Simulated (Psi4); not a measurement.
**ZnH2O (SMILES [OH][ZnH]) at TPSS/6-31G(d) (spherical functions, sweep point 3)**

What is the vertical ionisation energy of ZnH2O at TPSS/6-31G* (spherical functions, sweep point 3)? Input form: a Python script.

The calculation is run with Psi4 1.11.

12 further runs of the same task are left out: 6 that didn't finish, 6 set aside as unsound or not needed.

### 1 The molecule

ZnH2O has 4 atoms, charge 0, and is taken as a singlet. As SMILES, `[OH][ZnH]`. The coordinates come from a PBE0-D4/def2-TZVP relaxation.

Bond lengths: O1–Zn2 1.774 Å, O1–H3 0.958 Å, Zn2–H4 1.514 Å. Angles: O1–Zn2–H4 176.0°, Zn2–O1–H3 117.8°.

### 2 A single-point energy at TPSS/6-31G(d) (spherical functions, sweep point 3)

File job.py:

```python
import psi4

psi4.set_memory(1600000000)
psi4.set_num_threads(1)
psi4.set_output_file('run.log', False)

mol = psi4.geometry("""
0 1
O      0.383200    -0.976300     0.546000
Zn     0.072800     0.593300    -0.221100
H     -0.305200    -1.640400     0.498600
H     -0.095300     1.963200    -0.843900
symmetry c1
""")

psi4.set_options({
    'basis': '6-31G*',
    'puream': True,
    'scf_type': 'pk',
    'dft_radial_points': 35,
    'dft_spherical_points': 110,
})

energy_value = psi4.energy("TPSS", molecule=mol)
print(f'TPSS energy: {energy_value:.10f} Eh')
```

Launch:

```bash
$ python job.py
```

run.log (excerpt; [...] marks lines left out):

```text
[...]
  Running in c1 symmetry.
[...]
  Nuclear repulsion =   94.584574519002743
[...]
  Multiplicity = 1
[...]
  Nalpha       = 20
  Nbeta        = 20
[...]
    Number of basis functions: 52
[...]
   @RKS iter   1: -1853.34517647185044   -7.33596e-01   5.69386e-02 DIIS/ADIIS
[...]
   @RKS iter  11: -1855.52984197663000   -9.35870e-10   1.24355e-07 DIIS
[...]
    Orbital Energies [Eh]
    ---------------------
    Doubly Occupied:
       1A   -346.330703     2A    -41.798511     3A    -36.798192
       4A    -36.797667     5A    -36.797177     6A    -18.872474
       7A     -4.652623     8A     -3.059957     9A     -3.059231
      10A     -3.058349    11A     -0.878041    12A     -0.446878
      13A     -0.383016    14A     -0.372453    15A     -0.365239
      16A     -0.365227    17A     -0.344310    18A     -0.290953
      19A     -0.251536    20A     -0.227225
[...]
  @RKS Final Energy: -1855.52984197663000
   => Energetics <=
    Nuclear Repulsion Energy =             94.5845745190027429
    One-Electron Energy =               -2775.2894219994550440
    Two-Electron Energy =                 905.7188131969551250
    DFT Exchange-Correlation Energy =     -80.5438076931328055
    Empirical Dispersion Energy =           0.0000000000000000
    VV10 Nonlocal Energy =                  0.0000000000000000
    Total Energy =                      -1855.5298419766299958
[...]
 Multipole Moments:
 ------------------------------------------------------------------------------------
     Multipole            Electronic (a.u.)      Nuclear  (a.u.)        Total (a.u.)
 ------------------------------------------------------------------------------------
 L = 1.  Multiply by 2.5417464519 to convert [e a0] to [Debye]
 Dipole X            :         -0.0993753           -0.4117220           -0.5110973
 Dipole Y            :          1.3065916           -1.3983409           -0.0917493
 Dipole Z            :         -0.5664830            0.3711492           -0.1953339
 Magnitude           :                                                    0.5547916
[...]
```

Standard output:

```text
TPSS energy: -1855.5298419766 Eh
```

Run time: 2.2 s. Hardware: 1 thread of Intel Xeon 6975P-C (Granite Rapids), shared host; peak memory 0.27 GiB.

### 3 The doublet cation

File job.py:

```python
import psi4

psi4.set_memory(1600000000)
psi4.set_num_threads(1)
psi4.core.set_output_file('psi4.out', False)

geom = psi4.geometry("""
1 2
O      0.383200    -0.976300     0.546000
Zn     0.072800     0.593300    -0.221100
H     -0.305200    -1.640400     0.498600
H     -0.095300     1.963200    -0.843900
units angstrom
symmetry c1
""")

psi4.set_options({
    'reference': 'uks',
    'puream': True,
    'scf_type': 'pk',
    'dft_radial_points': 35,
    'dft_spherical_points': 110,
    'maxiter': 150,
})

energy_value, wavefunction = psi4.energy('tpss/6-31G*', return_wfn=True)
print(f'tpss/6-31G* energy: {energy_value:.10f} Eh')
```

Launch:

```bash
$ python job.py
```

psi4.out (excerpt; [...] marks lines left out):

```text
[...]
  Running in c1 symmetry.
[...]
  Nuclear repulsion =   94.584574519002743
[...]
  Multiplicity = 2
[...]
  Nalpha       = 20
  Nbeta        = 19
[...]
    Number of basis functions: 52
[...]
   @UKS iter   1: -1853.03595677516023   -4.24377e-01   5.64379e-02 ADIIS/DIIS
[...]
   @UKS iter 132: -1855.14717170636027   -2.50775e-07   4.26872e-07 DIIS
[...]
   @S^2 Observed:                7.552443049E-01
[...]
    Orbital Energies [Eh]
    ---------------------
    Alpha Occupied:
       1A   -346.632461     2A    -42.099254     3A    -37.099752
       4A    -37.098821     5A    -37.096805     6A    -19.262289
       7A     -4.954608     8A     -3.364016     9A     -3.361658
      10A     -3.357448    11A     -1.256664    12A     -0.780744
      13A     -0.695555    14A     -0.688565    15A     -0.663202
      16A     -0.663165    17A     -0.653375    18A     -0.621672
      19A     -0.590809    20A     -0.554762
    Alpha Virtual:
      21A     -0.273996    22A     -0.238809    23A     -0.236945
      24A     -0.150987    25A     -0.080471    26A     -0.036664
[...]
  @UKS Final Energy: -1855.14717170636027
   => Energetics <=
    Nuclear Repulsion Energy =             94.5845745190027429
    One-Electron Energy =               -2762.8226941322323000
    Two-Electron Energy =                 893.3155848148765017
    DFT Exchange-Correlation Energy =     -80.2246369080070849
    Empirical Dispersion Energy =           0.0000000000000000
    VV10 Nonlocal Energy =                  0.0000000000000000
    Total Energy =                      -1855.1471717063602682
[...]
 Multipole Moments:
 ------------------------------------------------------------------------------------
     Multipole            Electronic (a.u.)      Nuclear  (a.u.)        Total (a.u.)
 ------------------------------------------------------------------------------------
 L = 1.  Multiply by 2.5417464519 to convert [e a0] to [Debye]
 Dipole X            :         -0.1522806           -0.4117220           -0.5640026
 Dipole Y            :          0.8423676           -1.3983409           -0.5559733
 Dipole Z            :         -0.2657617            0.3711492            0.1053875
 Magnitude           :                                                    0.7989442
[...]
```

Standard output:

```text
tpss/6-31G* energy: -1855.1471717064 Eh
```

Run time: 12 s. Hardware: 1 thread of Intel Xeon 6975P-C (Granite Rapids), shared host; peak memory 0.28 GiB.

### 4 Summary of results

At TPSS/6-31G* (spherical functions, sweep point 3):

```
                                          quantity           value
                       singlet ZnH2O: total energy  -1855.52984 Eh
                      singlet ZnH2O: dipole moment          1.41 D
                        singlet ZnH2O: HOMO energy        -6.18 eV
                        singlet ZnH2O: LUMO energy        -0.73 eV
                      singlet ZnH2O: HOMO–LUMO gap         5.46 eV
                      doublet cation: total energy  -1855.14717 Eh
doublet cation: HOMO energy (highest over α and β)       -14.50 eV
 doublet cation: LUMO energy (lowest over α and β)       -14.34 eV
                              doublet cation: ⟨S²⟩           0.755
vertical ionisation energy (to the doublet cation)       10.413 eV
```

In words: The vertical ionisation energy comes to 10.41 eV (240 kcal/mol). −ε(HOMO) before ionisation, 6.18 eV, is 4.23 eV below this ionisation energy.
